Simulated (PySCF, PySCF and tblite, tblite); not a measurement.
**1,3,6-trioxocane (C5H10O3): a path driven as ring inversion, and NMR exchange**

How fast is ring inversion in 1,3,6-trioxocane (C5H10O3) (`C1COCOCCO1`), and when do the exchanging lines merge?

Programs: PySCF 2.14.0 with density-fitted response routines of our own, and tblite 0.8.0. All values are computed, except where a source is named. Atoms count from 0 throughout.

### 1 The molecule as given

18 atoms, charge 0, multiplicity 1; geometry from: force field or distance geometry start.

Bonds of the start (Å): C0–C1 1.52, C0–H8 1.09, C0–H9 1.09, C0–O7 1.44, C1–H10 1.10, C1–H11 1.10, C1–O2 1.41, C3–H12 1.12, C3–H13 1.09, C3–O4 1.42, C5–C6 1.52, C5–H14 1.11, C5–H15 1.09, C6–H16 1.10, C6–H17 1.10, C6–O7 1.43, O2–C3 1.43, O4–C5 1.42.

### 2 GFN2-xTB relaxation, start minimum

Job settings and geometry (Å):

```
{"job": {"xc": "GFN2-xTB", "basis": "xTB", "kind": "relax"}, "charge": 0, "multiplicity": 1}
C      0.619500    -1.479200     0.103300
C      1.798800    -0.534000     0.251500
O      1.739700     0.597900    -0.589400
C      0.715300     1.531500    -0.233500
O     -0.507700     1.252900    -0.891000
C     -1.573500     0.889900    -0.024800
C     -1.613400    -0.609500     0.228600
O     -0.462000    -1.061400     0.956100
H      0.316100    -1.564600    -0.945100
H      0.897300    -2.473500     0.458700
H      2.707400    -1.077100    -0.038400
H      1.930500    -0.218300     1.302000
H      0.611100     1.606600     0.875000
H      1.053700     2.502700    -0.584600
H     -1.512700     1.462000     0.918800
H     -2.503100     1.186700    -0.503800
H     -2.484100    -0.827000     0.862800
H     -1.741800    -1.179300    -0.700600
```

Command:

```sh
$ OMP_NUM_THREADS=1 python ens_run.py task.json out
```

One launch serves the whole session.

The log of the run:

```text
step      E/eV     max force
  0    -761.45648    1.362
  1    -761.53725    0.504
  2    -761.56063    0.276
  3    -761.57321    0.317
  4    -761.58620    0.267
  5    -761.59246    0.170
  6    -761.59631    0.116
  7    -761.59834    0.124
  8    -761.60018    0.138
  9    -761.60189    0.118
 10    -761.60342    0.087
 11    -761.60466    0.088
 12    -761.60601    0.110
 13    -761.60787    0.113
 14    -761.61002    0.121
 15    -761.61160    0.090
 16    -761.61244    0.058
 17    -761.61298    0.056
 18    -761.61365    0.068
 19    -761.61463    0.093
 20    -761.61581    0.093
 21    -761.61709    0.087
 22    -761.61855    0.100
 23    -761.62051    0.118
 24    -761.62306    0.115
 25    -761.62585    0.129
 26    -761.62884    0.139
 27    -761.63257    0.170
 28    -761.63740    0.204
 29    -761.64336    0.184
 30    -761.64963    0.170
 31    -761.65535    0.169
 32    -761.66022    0.148
 33    -761.66396    0.173
 34    -761.66554    0.278
 35    -761.67114    0.143
 36    -761.67445    0.112
 37    -761.67759    0.097
 38    -761.67929    0.087
 39    -761.68063    0.082
 40    -761.68156    0.060
 41    -761.68201    0.041
 42    -761.68225    0.037
 43    -761.68248    0.033
 44    -761.68270    0.028
 45    -761.68285    0.022
 46    -761.68294    0.024
 47    -761.68301    0.023
 48    -761.68308    0.022
 49    -761.68315    0.020
 50    -761.68320    0.014
 51    -761.68325    0.015
 52    -761.68329    0.013
 53    -761.68332    0.013
 54    -761.68334    0.013
 55    -761.68336    0.011
 56    -761.68338    0.008
 57    -761.68339    0.010
 58    -761.68341    0.008
 59    -761.68341    0.009
 60    -761.68342    0.007
 61    -761.68343    0.005
 62    -761.68343    0.006
 63    -761.68344    0.008
 64    -761.68345    0.009
 65    -761.68347    0.010
 66    -761.68348    0.009
 67    -761.68350    0.010
 68    -761.68352    0.010
 69    -761.68354    0.016
 70    -761.68357    0.019
 71    -761.68360    0.016
 72    -761.68363    0.011
 73    -761.68365    0.013
 74    -761.68367    0.017
 75    -761.68371    0.017
 76    -761.68375    0.018
 77    -761.68379    0.017
 78    -761.68384    0.015
 79    -761.68388    0.016
 80    -761.68390    0.012
 81    -761.68391    0.006
 82    -761.68392    0.006
 83    -761.68392    0.007
 84    -761.68393    0.006
 85    -761.68393    0.004
 86    -761.68393    0.004
 87    -761.68393    0.002
```

Wall time 0.72 s (1 thread of Arm Neoverse N1, shared host).

Relaxing gained 0.227 eV and moved the atoms by 0.39 Å on average (rms).

### 3 Relaxed scan, ring torsion 5 driven

Job settings and geometry (Å):

```
{"job": {"xc": "GFN2-xTB", "basis": "xTB", "coordinate": [["t", [4, 5, 6, 7], 1.0]], "kind": "drive"}, "charge": 0, "multiplicity": 1}
C      0.593880    -1.618119     0.157883
C      1.605870    -0.474742     0.343459
O      1.549231     0.523366    -0.656052
C      0.731828     1.625460    -0.421144
O     -0.615587     1.473953    -0.736742
C     -1.450249     0.866935     0.229364
C     -1.596654    -0.656583     0.076382
O     -0.649993    -1.419241     0.785602
H      0.463858    -1.799268    -0.917372
H      1.001617    -2.518032     0.626681
H      2.613785    -0.892371     0.265599
H      1.479261    -0.033125     1.341130
H      0.840452     1.962078     0.629915
H      1.097775     2.400635    -1.103271
H     -1.102532     1.100429     1.244747
H     -2.432789     1.322949     0.077455
H     -2.562449    -0.952931     0.494967
H     -1.576063    -0.905077    -0.993115
```

The log of the run:

```text
point  coordinate     E/eV
  0     76.800     -761.66862
  1     63.100     -761.62511
  2     49.300     -761.56334
  3     35.400     -761.49502
  4     21.600     -761.41791
  5      7.500     -761.34246
  6     -6.600     -761.28707
  7    -20.800     -761.25978
  8    -34.900     -761.25959
  9    -48.900     -761.28271
 10    -63.000     -761.32239
 11    -75.800     -761.53345
 12    -89.700     -761.46293
```

Run time: 4.3 s. Hardware: 1 thread of Arm Neoverse N1, shared host.

The highest point is number 8, 9.4 kcal/mol above the first.

### 4 Relaxed scan, ring torsion 2 driven

Job settings and geometry (Å):

```
{"job": {"xc": "GFN2-xTB", "basis": "xTB", "coordinate": [["t", [1, 2, 3, 4], 1.0]], "kind": "drive"}, "charge": 0, "multiplicity": 1}
C      0.468534    -1.491191     0.053082
C      1.672148    -0.547436    -0.121987
O      1.361333     0.753103    -0.576289
C      0.704841     1.580303     0.339854
O     -0.639484     1.838442     0.021092
C     -1.379334     0.737107    -0.458178
C     -1.598263    -0.387923     0.562423
O     -0.431113    -1.024046     1.036053
H     -0.040084    -1.652232    -0.903401
H      0.851884    -2.453461     0.410493
H      2.345176    -0.959921    -0.877007
H      2.201224    -0.483578     0.838659
H      0.787933     1.166543     1.358670
H      1.182506     2.568521     0.307807
H     -2.352582     1.151110    -0.729448
H     -0.901370     0.342469    -1.364714
H     -2.073377     0.013707     1.460343
H     -2.268605    -1.130378     0.100056
```

The log of the run:

```text
point  coordinate     E/eV
  0    -96.100     -761.53957
  1    -81.400     -761.55693
  2    -67.700     -761.60099
  3    -54.400     -761.60928
  4    -41.000     -761.56846
  5    -27.400     -761.48960
  6    -13.600     -761.39967
  7      0.500     -761.32735
  8     15.200     -761.39255
  9     28.900     -761.42352
 10     42.500     -761.43911
 11     56.200     -761.43495
 12     70.000     -761.42262
 13     84.400     -761.44819
```

It took 5 s on 1 thread of Arm Neoverse N1, shared host.

The highest point is number 7, 4.9 kcal/mol above the first.

### 5 Relaxed scan, ring torsion 0 driven

Job settings and geometry (Å):

```
{"job": {"xc": "GFN2-xTB", "basis": "xTB", "coordinate": [["t", [7, 0, 1, 2], 1.0]], "kind": "drive"}, "charge": 0, "multiplicity": 1}
C      0.423228    -1.380847    -0.435160
C      1.458932    -0.783430     0.525536
O      1.200216     0.521835     1.009861
C      0.826075     1.508104     0.091972
O     -0.527537     1.843662     0.148843
C     -1.463252     0.865407    -0.266260
C     -1.499527    -0.389162     0.624403
O     -0.875449    -1.539517     0.081691
H      0.401128    -0.795668    -1.366576
H      0.746247    -2.393920    -0.688605
H      2.432111    -0.798533     0.010375
H      1.525051    -1.395536     1.427968
H      1.339845     2.431008     0.386161
H      1.128780     1.233453    -0.934153
H     -2.421725     1.383516    -0.202384
H     -1.293077     0.581657    -1.314306
H     -1.068112    -0.133296     1.600427
H     -2.533984    -0.707274     0.771655
```

The log of the run:

```text
point  coordinate     E/eV
  0    -48.000     -761.49296
  1    -34.600     -761.41207
  2    -20.800     -761.31102
  3     -6.800     -761.21862
  4      7.700     -761.17504
  5     22.200     -761.42338
  6     35.900     -761.49750
  7     49.600     -761.56282
  8     63.300     -761.61960
  9     76.900     -761.66254
 10     90.400     -761.68059
```

Run time: 3.8 s. Hardware: 1 thread of Arm Neoverse N1, shared host.

The highest point is number 4, 7.3 kcal/mol above the first.

### 6 Nudged elastic band, leg 1

Job settings and geometry (Å):

```
{"job": {"xc": "GFN2-xTB", "basis": "xTB", "kind": "neb"}, "charge": 0, "multiplicity": 1}
C      0.593880    -1.618119     0.157883
C      1.605870    -0.474742     0.343459
O      1.549231     0.523366    -0.656052
C      0.731828     1.625460    -0.421144
O     -0.615587     1.473953    -0.736742
C     -1.450249     0.866935     0.229364
C     -1.596654    -0.656583     0.076382
O     -0.649993    -1.419241     0.785602
H      0.463858    -1.799268    -0.917372
H      1.001617    -2.518032     0.626681
H      2.613785    -0.892371     0.265599
H      1.479261    -0.033125     1.341130
H      0.840452     1.962078     0.629915
H      1.097775     2.400635    -1.103271
H     -1.102532     1.100429     1.244747
H     -2.432789     1.322949     0.077455
H     -2.562449    -0.952931     0.494967
H     -1.576063    -0.905077    -0.993115
```

The log of the run:

```text
image   E - E0 / eV
  0       0.0000
  1       0.0547
  2       0.1623
  3       0.3376
  4       0.4219
  5       0.2271
  6       0.1092
```

It took 2.3 s on 1 thread of Arm Neoverse N1, shared host; peak memory 0.2 GiB.

The highest point is number 4, 9.7 kcal/mol above the first.

### 7 Saddle search, leg 1

Job settings and geometry (Å):

```
{"job": {"xc": "GFN2-xTB", "basis": "xTB", "kind": "saddle"}, "charge": 0, "multiplicity": 1}
C      0.569818    -1.373698    -0.257772
C      1.835090    -0.582058     0.106723
O      1.828072     0.774774    -0.288689
C      0.696363     1.508491     0.064345
O     -0.333878     1.354459    -0.874229
C     -1.523486     0.654972    -0.561903
C     -1.529397    -0.394866     0.563829
O     -0.405678    -1.227673     0.756901
H      0.203420    -1.080436    -1.243137
H      0.824954    -2.438836    -0.276741
H      2.707668    -1.010912    -0.388635
H      1.961695    -0.654213     1.197744
H      0.366161     1.269849     1.085464
H      1.013935     2.557747     0.013175
H     -2.301882     1.386538    -0.292750
H     -1.819925     0.187787    -1.506954
H     -1.685392     0.100340     1.529442
H     -2.407538    -1.032264     0.373184
```

The log of the run:

```text
step      E/eV     max force
  0    -761.26199   0.0322
  1    -761.27365   0.1917
  2    -761.26581   0.0638
  3    -761.26358   0.0317
  4    -761.26557   0.0377
  5    -761.26764   0.0468
  6    -761.26950   0.0449
  7    -761.27275   0.0568
  8    -761.27674   0.0675
  9    -761.28266   0.0813
 10    -761.28770   0.0799
 11    -761.29731   0.0849
 12    -761.30863   0.0994
 13    -761.32166   0.1051
 14    -761.33627   0.1128
 15    -761.35151   0.1161
 16    -761.34586   0.1098
 17    -761.33717   0.1020
 18    -761.32421   0.1438
 19    -761.31175   0.1929
 20    -761.30279   0.2875
 21    -761.30955   0.2343
 22    -761.32040   0.3730
 23    -761.34824   0.3196
 24    -761.36976   0.3240
 25    -761.39356   0.1973
 26    -761.41400   0.1135
 27    -761.42453   0.2399
 28    -761.41918   0.0422
 29    -761.42571   0.0560
 30    -761.42943   0.0761
 31    -761.43220   0.0316
 32    -761.43260   0.0214
 33    -761.43263   0.0014
lowest wavenumbers (cm-1): -94.2 119.2 231.1 289.4 320.7 381.2
```

Run time: 10 s. Hardware: 1 thread of Arm Neoverse N1, shared host; peak memory 0.2 GiB.

Point group C1; 1 imaginary mode, 94i cm⁻¹, carried by O7, C6, H16, C1. It was not shown to link both ends.

The saddle lies 3.9 kcal/mol below the top of the band, so the search moved to another arrangement of the atoms than the band's.

### 8 Saddle search, leg 1

Job settings and geometry (Å):

```
{"job": {"xc": "GFN2-xTB", "basis": "xTB", "kind": "saddle"}, "charge": 0, "multiplicity": 1}
C      0.563198    -1.376541    -0.245352
C      1.837588    -0.590164     0.095085
O      1.827995     0.769554    -0.289418
C      0.702876     1.507862     0.075725
O     -0.330033     1.366074    -0.861139
C     -1.521701     0.666195    -0.562035
C     -1.537376    -0.392066     0.556292
O     -0.398117    -1.192944     0.777213
H      0.189827    -1.100292    -1.232910
H      0.808192    -2.444557    -0.245085
H      2.696787    -1.020060    -0.421484
H      1.990631    -0.668853     1.181679
H      0.375390     1.271833     1.098658
H      1.028440     2.554498     0.021769
H     -2.304079     1.394916    -0.302971
H     -1.806801     0.204012    -1.513940
H     -1.722134     0.092376     1.522566
H     -2.400683    -1.041843     0.345347
```

The log of the run:

```text
step      E/eV     max force
  0    -761.25959   0.0950
  1    -761.25720   0.0737
  2    -761.25760   0.0467
  3    -761.25567   0.2475
  4    -761.25789   0.0674
  5    -761.25792   0.0882
  6    -761.25815   0.0014
lowest wavenumbers (cm-1): -156.1 63.5 162.1 276.5 292.7 314.4
```

Run time: 4.5 s. Hardware: 1 thread of Arm Neoverse N1, shared host; peak memory 0.2 GiB.

Point group C1; 1 imaginary mode, 156i cm⁻¹, carried by O4, C5, H15, H14. Steps downhill from it reached both ends.

### 9 Nudged elastic band, leg 3

Job settings and geometry (Å):

```
{"job": {"xc": "GFN2-xTB", "basis": "xTB", "kind": "neb"}, "charge": 0, "multiplicity": 1}
C      0.423863    -1.577942    -0.012991
C      1.589382    -0.577106     0.093042
O      1.377218     0.629751    -0.620895
C      0.851754     1.686422     0.117513
O     -0.381779     1.433199     0.716253
C     -1.330503     0.815655    -0.136467
C     -1.711429    -0.569111     0.415599
O     -0.627855    -1.327403     0.891909
H      0.060196    -1.610837    -1.047346
H      0.811524    -2.566115     0.256432
H      2.476804    -1.030586    -0.357690
H      1.780787    -0.365713     1.150523
H      1.512890     1.970875     0.950575
H      0.783780     2.515876    -0.605900
H     -2.228136     1.443016    -0.179450
H     -0.913376     0.723733    -1.144870
H     -2.354301    -0.451326     1.290005
H     -2.258405    -1.119541    -0.367238
```

The log of the run:

```text
image   E - E0 / eV
  0       0.0000
  1       0.0475
  2       0.1677
  3       0.2688
  4       0.2854
  5       0.2084
  6       0.1717
```

It took 3.1 s on 1 thread of Arm Neoverse N1, shared host; peak memory 0.2 GiB.

The highest point is number 4, 6.6 kcal/mol above the first.

### 10 Saddle search, leg 3

Job settings and geometry (Å):

```
{"job": {"xc": "GFN2-xTB", "basis": "xTB", "kind": "saddle"}, "charge": 0, "multiplicity": 1}
C      0.488427    -1.436869    -0.424053
C      1.513830    -0.640311     0.415308
O      1.893068     0.585695    -0.168177
C      0.923148     1.618526    -0.194427
O     -0.221795     1.404294     0.548076
C     -1.316490     0.778830    -0.102390
C     -1.652624    -0.614362     0.433756
O     -0.735657    -1.678149     0.223201
H      0.350582    -0.935964    -1.391231
H      0.871262    -2.440900    -0.618985
H      2.453421    -1.190801     0.486338
H      1.113954    -0.488865     1.425139
H      1.410236     2.507302     0.229987
H      0.677432     1.821450    -1.253849
H     -2.193122     1.405903     0.103909
H     -1.159842     0.760429    -1.186697
H     -1.820204    -0.536138     1.514675
H     -2.595628    -0.920071    -0.040581
```

The log of the run:

```text
step      E/eV     max force
  0    -761.32702   0.0444
  1    -761.33612   0.1296
  2    -761.32981   0.0422
  3    -761.33569   0.0667
  4    -761.34489   0.0713
  5    -761.35402   0.0660
  6    -761.36250   0.0833
  7    -761.37070   0.1464
  8    -761.36533   0.0474
  9    -761.37022   0.0503
 10    -761.37474   0.0488
 11    -761.37947   0.0471
 12    -761.38209   0.1366
 13    -761.38133   0.0236
 14    -761.38273   0.0457
 15    -761.38289   0.0094
 16    -761.38289   0.0000
lowest wavenumbers (cm-1): -114.6 129.8 203.2 274.1 308.5 330.0
```

Wall time 7.9 s (1 thread of Arm Neoverse N1, shared host); peak memory 0.2 GiB.

Point group C1; 1 imaginary mode, 115i cm⁻¹, carried by O2, C3, H13, H12. Steps downhill from it reached both ends.

### 11 Nudged elastic band, leg 5

Job settings and geometry (Å):

```
{"job": {"xc": "GFN2-xTB", "basis": "xTB", "kind": "neb"}, "charge": 0, "multiplicity": 1}
C      0.423228    -1.380847    -0.435160
C      1.458932    -0.783430     0.525536
O      1.200216     0.521835     1.009861
C      0.826075     1.508104     0.091972
O     -0.527537     1.843662     0.148843
C     -1.463252     0.865407    -0.266260
C     -1.499527    -0.389162     0.624403
O     -0.875449    -1.539517     0.081691
H      0.401128    -0.795668    -1.366576
H      0.746247    -2.393920    -0.688605
H      2.432111    -0.798533     0.010375
H      1.525051    -1.395536     1.427968
H      1.339845     2.431008     0.386161
H      1.128780     1.233453    -0.934153
H     -2.421725     1.383516    -0.202384
H     -1.293077     0.581657    -1.314306
H     -1.068112    -0.133296     1.600427
H     -2.533984    -0.707274     0.771655
```

The log of the run:

```text
image   E - E0 / eV
  0       0.0000
  1       0.1417
  2       0.3496
  3       0.0144
  4      -0.0110
  5      -0.1070
  6      -0.1585
```

Wall time 3.5 s (1 thread of Arm Neoverse N1, shared host); peak memory 0.2 GiB.

The highest point is number 2, 8.1 kcal/mol above the first.

### 12 Saddle search, leg 5

Job settings and geometry (Å):

```
{"job": {"xc": "GFN2-xTB", "basis": "xTB", "kind": "saddle"}, "charge": 0, "multiplicity": 1}
C      0.338250    -1.714178    -0.331746
C      1.437520    -0.685266     0.080150
O      1.111204     0.397472     0.920422
C      0.807865     1.617177     0.310794
O     -0.549070     1.914024     0.227120
C     -1.324384     0.925186    -0.417526
C     -1.538584    -0.320278     0.469020
O     -1.044168    -1.514881    -0.081784
H      0.435157    -1.870413    -1.415956
H      0.575534    -2.666765     0.156719
H      1.903410    -0.292089    -0.834840
H      2.203108    -1.239188     0.632467
H      1.230877     2.407598     0.941092
H      1.272166     1.655038    -0.696127
H     -2.275181     1.413109    -0.636158
H     -0.857499     0.622340    -1.365842
H     -1.119835    -0.124516     1.463637
H     -2.606370    -0.524372     0.578558
```

The log of the run:

```text
step      E/eV     max force
  0    -761.17578   0.0169
  1    -761.17535   0.0224
  2    -761.17537   0.0017
lowest wavenumbers (cm-1): -242.1 41.5 226.2 242.1 306.6 364.1
```

Run time: 3.3 s. Hardware: 1 thread of Arm Neoverse N1, shared host; peak memory 0.2 GiB.

Point group C1; 1 imaginary mode, 242i cm⁻¹, carried by C0, H8, H9, O7. Steps downhill from it reached both ends.

(Continued in part 2 of 3.)
